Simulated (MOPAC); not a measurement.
# C2H6BClO (SMILES BC(C)(O)Cl): MNDOD (COSMO thf)

Aim: the energy change on altering one bond length of C2H6BClO at MNDOD (COSMO thf), from 2 runs. 

The results are computed with MOPAC 23.2.5.

5 further runs of the same task are left out: 3 that didn't finish, 2 set aside as unsound or not needed.

## (1) The structure to begin with

The species is C2H6BClO (11 atoms), meant as a singlet with charge 0. SMILES: `BC(C)(O)Cl`. Geometry: a rough force-field guess. This is one conformer, not always the lowest.

Bond lengths: B1–C2 1.530 Å, C2–C3 1.509 Å, C2–O4 1.363 Å, C2–Cl5 1.801 Å, B1–H6 1.209 Å, B1–H7 1.212 Å, C3–H8 1.156 Å, C3–H9 1.124 Å, C3–H10 1.115 Å, O4–H11 0.933 Å. Some angles: B1–C2–C3 109.2°, B1–C2–O4 111.4°, B1–C2–Cl5 108.4°, C3–C2–O4 109.4°, C3–C2–Cl5 110.7°, O4–C2–Cl5 107.7°, C2–B1–H6 125.2°, C2–B1–H7 120.9°, C2–C3–H8 111.6°, C2–C3–H9 112.7°.

## (2) The charge distribution at MNDOD (COSMO thf)

File mol.sdf:

```

     RDKit          3D

 11 10  0  0  0  0  0  0  0  0999 V2000
   -1.0997    0.9776   -0.2735 B   0  0  0  0  0  0  0  0  0  0  0  0
    0.0171   -0.0571   -0.4257 C   0  0  1  0  0  0  0  0  0  0  0  0
    0.6688   -0.2855    0.9156 C   0  0  0  0  0  0  0  0  0  0  0  0
   -0.4628   -1.2404   -0.9036 O   0  0  0  0  0  0  0  0  0  0  0  0
    1.2149    0.5680   -1.6173 Cl  0  0  0  0  0  0  0  0  0  0  0  0
   -1.3944    1.5376    0.7565 H   0  0  0  0  0  0  0  0  0  0  0  0
   -1.7591    1.3272   -1.2290 H   0  0  0  0  0  0  0  0  0  0  0  0
    1.1666    0.6781    1.3170 H   0  0  0  0  0  0  0  0  0  0  0  0
    1.5327   -1.0033    0.8614 H   0  0  0  0  0  0  0  0  0  0  0  0
   -0.0235   -0.6891    1.6906 H   0  0  0  0  0  0  0  0  0  0  0  0
    0.2048   -1.8701   -1.0715 H   0  0  0  0  0  0  0  0  0  0  0  0
  2  1  1  0
  3  2  1  0
  4  2  1  0
  2  5  1  6
  6  1  1  0
  7  1  1  0
  8  3  1  0
  9  3  1  0
 10  3  1  0
 11  4  1  0
M  END
$$$$
```

File calc.mop:

```
MNDOD VECTORS DISP ENPART 1SCF EPS=7.43 AUX(PRECISION=9) THREADS=1


B    0.000000  1    0.000000  1    0.000000  1     0   0   0
C    1.530036  1    0.000000  1    0.000000  1     1   0   0
C    1.508630  1  109.223362  1    0.000000  1     2   1   0
O    1.363412  1  111.399596  1  120.972346  1     2   1   3
Cl   1.801495  1  108.448932  1  239.278302  1     2   1   3
H    1.208862  1  125.167703  1    1.153242  1     1   2   3
H    1.212439  1  120.902300  1  179.472399  1     1   2   3
H    1.156482  1  111.616223  1  297.482405  1     3   2   1
H    1.124499  1  112.684597  1  182.668375  1     3   2   1
H    1.114808  1  113.867855  1   61.590003  1     3   2   1
H    0.932954  1  113.390684  1  175.411084  1     4   2   1
```

Launch:

```
$ obabel mol.sdf -omopin -xk "MNDOD VECTORS DISP ENPART 1SCF EPS=7.43 AUX(PRECISION=9) THREADS=1" -O calc.mop
$ mopac calc.mop
```

calc.out:

```text
MOPAC v23.2.5
MNDOD CALCULATION RESULTS
[...]
           Empirical Formula: C2 H6 O B Cl  =    11 atoms
      MOLECULAR POINT GROUP   :   C1
[...]
     SCF FIELD WAS ACHIEVED
[...]
                              SUM =        -46.82865 KCAL/MOL = FINAL HEAT OF FORMATION
          VAN DER WAALS AREA      =        123.36 SQUARE ANGSTROMS
          TOTAL ENERGY            =       -998.05321 EV
          ELECTRONIC ENERGY       =      -1463.93111 EV
          CORE-CORE REPULSION     =        465.87791 EV
          DIELECTRIC ENERGY       =         -0.16561 EV
          COSMO AREA              =        123.36 SQUARE ANGSTROMS
          COSMO VOLUME            =        114.20 CUBIC ANGSTROMS
          IONIZATION POTENTIAL    =         11.198148 EV
          HOMO LUMO ENERGIES (EV) =        -11.198  0.038
          NO. OF FILLED LEVELS    =         15
[...]
                             CARTESIAN COORDINATES
   1    B        0.000000000     0.000000000     0.000000000
   2    C        1.530036000     0.000000000     0.000000000
   3    C        2.026754967     1.424512108     0.000000000
   4    O        2.027504435    -0.653272413     1.088417471
   5   Cl        2.100135820    -0.873027861    -1.469078890
   6    H       -0.696270191     0.988007883    -0.019889180
   7    H       -0.622679204    -1.040282255    -0.009579579
   8    H        1.698536128     1.990151374    -0.953821383
   9    H        3.148140516     1.492772114    -0.048301367
  10    H        1.717278231     2.010144618     0.896691468
  11    H        2.957339475    -0.729208895     1.081813184
           Empirical Formula: C2 H6 O B Cl  =    11 atoms
[...]
              NET ATOMIC CHARGES AND DIPOLE CONTRIBUTIONS
  ATOM NO.   TYPE          CHARGE      No. of ELECS.   s-Pop       p-Pop       d-Pop
    1          B           0.226191        2.7738     1.24948     1.52433
    2          C           0.135086        3.8649     1.21570     2.64921
    3          C          -0.015314        4.0153     1.22945     2.78587
    4          O          -0.308352        6.3084     1.79973     4.50862
    5         Cl          -0.216460        7.2165     1.95292     5.20989     0.05365
    6          H          -0.037830        1.0378     1.03783
    7          H          -0.072242        1.0722     1.07224
    8          H           0.020235        0.9798     0.97977
    9          H           0.011557        0.9884     0.98844
   10          H           0.035002        0.9650     0.96500
   11          H           0.222127        0.7779     0.77787
 DIPOLE           X         Y         Z       TOTAL
 POINT-CHG.    -0.216     1.788     1.132     2.127
 HYBRID         0.880     0.173    -0.198     0.918
 SUM            0.663     1.961     0.934     2.271
[...]
 * JOB ENDED NORMALLY *
[...]
```

Wall time 0.1 s (1 thread of Intel Xeon Platinum 8488C (Sapphire Rapids), shared host).

Atomic charges (e):

```
atom  program's own
  B1         +0.226
  C2         +0.135
  C3         -0.015
  O4         -0.308
 Cl5         -0.216
  H6         -0.038
  H7         -0.072
  H8         +0.020
  H9         +0.012
 H10         +0.035
 H11         +0.222
```

## (3) The distorted shape, same level

File mol.sdf:

```

     RDKit          3D

 11 10  0  0  0  0  0  0  0  0999 V2000
   -1.0702    0.9215   -0.3767 B   0  0  0  0  0  0  0  0  0  0  0  0
    0.0466   -0.1132   -0.5289 C   0  0  1  0  0  0  0  0  0  0  0  0
    0.6983   -0.3416    0.8124 C   0  0  0  0  0  0  0  0  0  0  0  0
   -0.4333   -1.2965   -1.0068 O   0  0  0  0  0  0  0  0  0  0  0  0
    1.2444    0.5119   -1.7205 Cl  0  0  0  0  0  0  0  0  0  0  0  0
   -1.3944    1.5376    0.7565 H   0  0  0  0  0  0  0  0  0  0  0  0
   -1.7296    1.2711   -1.3322 H   0  0  0  0  0  0  0  0  0  0  0  0
    1.1961    0.6220    1.2138 H   0  0  0  0  0  0  0  0  0  0  0  0
    1.5622   -1.0594    0.7582 H   0  0  0  0  0  0  0  0  0  0  0  0
    0.0060   -0.7452    1.5874 H   0  0  0  0  0  0  0  0  0  0  0  0
    0.2343   -1.9262   -1.1747 H   0  0  0  0  0  0  0  0  0  0  0  0
  2  1  1  0
  3  2  1  0
  4  2  1  0
  2  5  1  6
  6  1  1  0
  7  1  1  0
  8  3  1  0
  9  3  1  0
 10  3  1  0
 11  4  1  0
M  END
$$$$
```

File input.mop:

```
MNDOD DISP VECTORS EPS=7.43 ENPART 1SCF THREADS=1 AUX(PRECISION=6)


B    0.000000  1    0.000000  1    0.000000  1     0   0   0
C    1.530036  1    0.000000  1    0.000000  1     1   0   0
C    1.508630  1  109.223362  1    0.000000  1     2   1   0
O    1.363412  1  111.399596  1  120.972346  1     2   1   3
Cl   1.801495  1  108.448932  1  239.278302  1     2   1   3
H    1.329973  1  125.166669  1    1.153836  1     1   2   3
H    1.212439  1  120.902300  1  179.472399  1     1   2   3
H    1.156482  1  111.616223  1  297.482405  1     3   2   1
H    1.124499  1  112.684597  1  182.668375  1     3   2   1
H    1.114808  1  113.867855  1   61.590003  1     3   2   1
H    0.932954  1  113.390684  1  175.411084  1     4   2   1
```

Launch:

```
$ obabel mol.sdf -omopin -xk "MNDOD DISP VECTORS EPS=7.43 ENPART 1SCF THREADS=1 AUX(PRECISION=6)" -O input.mop
$ mopac input.mop
```

input.out:

```text
MOPAC v23.2.5
MNDOD CALCULATION RESULTS
[...]
           Empirical Formula: C2 H6 O B Cl  =    11 atoms
      MOLECULAR POINT GROUP   :   C1
[...]
     SCF FIELD WAS ACHIEVED
[...]
                              SUM =        -39.51114 KCAL/MOL = FINAL HEAT OF FORMATION
          VAN DER WAALS AREA      =        123.87 SQUARE ANGSTROMS
          TOTAL ENERGY            =       -997.73590 EV
          ELECTRONIC ENERGY       =      -1460.17555 EV
          CORE-CORE REPULSION     =        462.43965 EV
          DIELECTRIC ENERGY       =         -0.16436 EV
          COSMO AREA              =        123.87 SQUARE ANGSTROMS
          COSMO VOLUME            =        114.86 CUBIC ANGSTROMS
          IONIZATION POTENTIAL    =         11.195190 EV
          HOMO LUMO ENERGIES (EV) =        -11.195  0.047
          NO. OF FILLED LEVELS    =         15
[...]
                             CARTESIAN COORDINATES
   1    B        0.000000000     0.000000000     0.000000000
   2    C        1.530036000     0.000000000     0.000000000
   3    C        2.026754967     1.424512108     0.000000000
   4    O        2.027504435    -0.653272413     1.088417471
   5   Cl        2.100135820    -0.873027861    -1.469078890
   6    H       -0.766007068     1.087005995    -0.021893344
   7    H       -0.622679204    -1.040282255    -0.009579579
   8    H        1.698536128     1.990151374    -0.953821383
   9    H        3.148140516     1.492772114    -0.048301367
  10    H        1.717278231     2.010144618     0.896691468
  11    H        2.957339475    -0.729208895     1.081813184
           Empirical Formula: C2 H6 O B Cl  =    11 atoms
[...]
              NET ATOMIC CHARGES AND DIPOLE CONTRIBUTIONS
  ATOM NO.   TYPE          CHARGE      No. of ELECS.   s-Pop       p-Pop       d-Pop
    1          B           0.218927        2.7811     1.27229     1.50879
    2          C           0.134150        3.8658     1.21616     2.64969
    3          C          -0.014719        4.0147     1.22936     2.78536
    4          O          -0.308504        6.3085     1.79971     4.50880
    5         Cl          -0.216126        7.2161     1.95294     5.20951     0.05367
    6          H          -0.032981        1.0330     1.03298
    7          H          -0.069766        1.0698     1.06977
    8          H           0.020332        0.9797     0.97967
    9          H           0.011347        0.9887     0.98865
   10          H           0.035019        0.9650     0.96498
   11          H           0.222321        0.7777     0.77768
 DIPOLE           X         Y         Z       TOTAL
 POINT-CHG.    -0.228     1.785     1.129     2.124
 HYBRID         0.910     0.135    -0.201     0.941
 SUM            0.682     1.920     0.928     2.239
[...]
 * JOB ENDED NORMALLY *
[...]
```

Wall time 0.14 s (1 thread of Intel Xeon Platinum 8488C (Sapphire Rapids), shared host).

Atomic charges (e):

```
atom  program's own
  B1         +0.219
  C2         +0.134
  C3         -0.015
  O4         -0.309
 Cl5         -0.216
  H6         -0.033
  H7         -0.070
  H8         +0.020
  H9         +0.011
 H10         +0.035
 H11         +0.222
```

## (4) Outcome

Level: MNDOD (COSMO thf).

```
                                                         quantity           value
                                        first shape: total energy    -36.67778 Eh
                                       first shape: dipole moment          2.27 D
                                         first shape: HOMO energy       -11.20 eV
                                         first shape: LUMO energy         0.04 eV
                                       first shape: HOMO–LUMO gap        11.24 eV
                                   first shape: heat of formation  -46.8 kcal/mol
                                    distorted shape: total energy    -36.66612 Eh
                                   distorted shape: dipole moment          2.24 D
                                     distorted shape: HOMO energy       -11.20 eV
                                     distorted shape: LUMO energy         0.05 eV
                                   distorted shape: HOMO–LUMO gap        11.24 eV
                               distorted shape: heat of formation  -39.5 kcal/mol
energy change with the B1–H6 bond stretched from 1.209 to 1.330 Å        0.317 eV
```

**Reading.** With the B1–H6 bond stretched from 1.209 to 1.330 Å the energy rises by 0.32 eV (30.6 kJ/mol). The first shape isn't relaxed at this level, so the change isn't measured from a minimum.
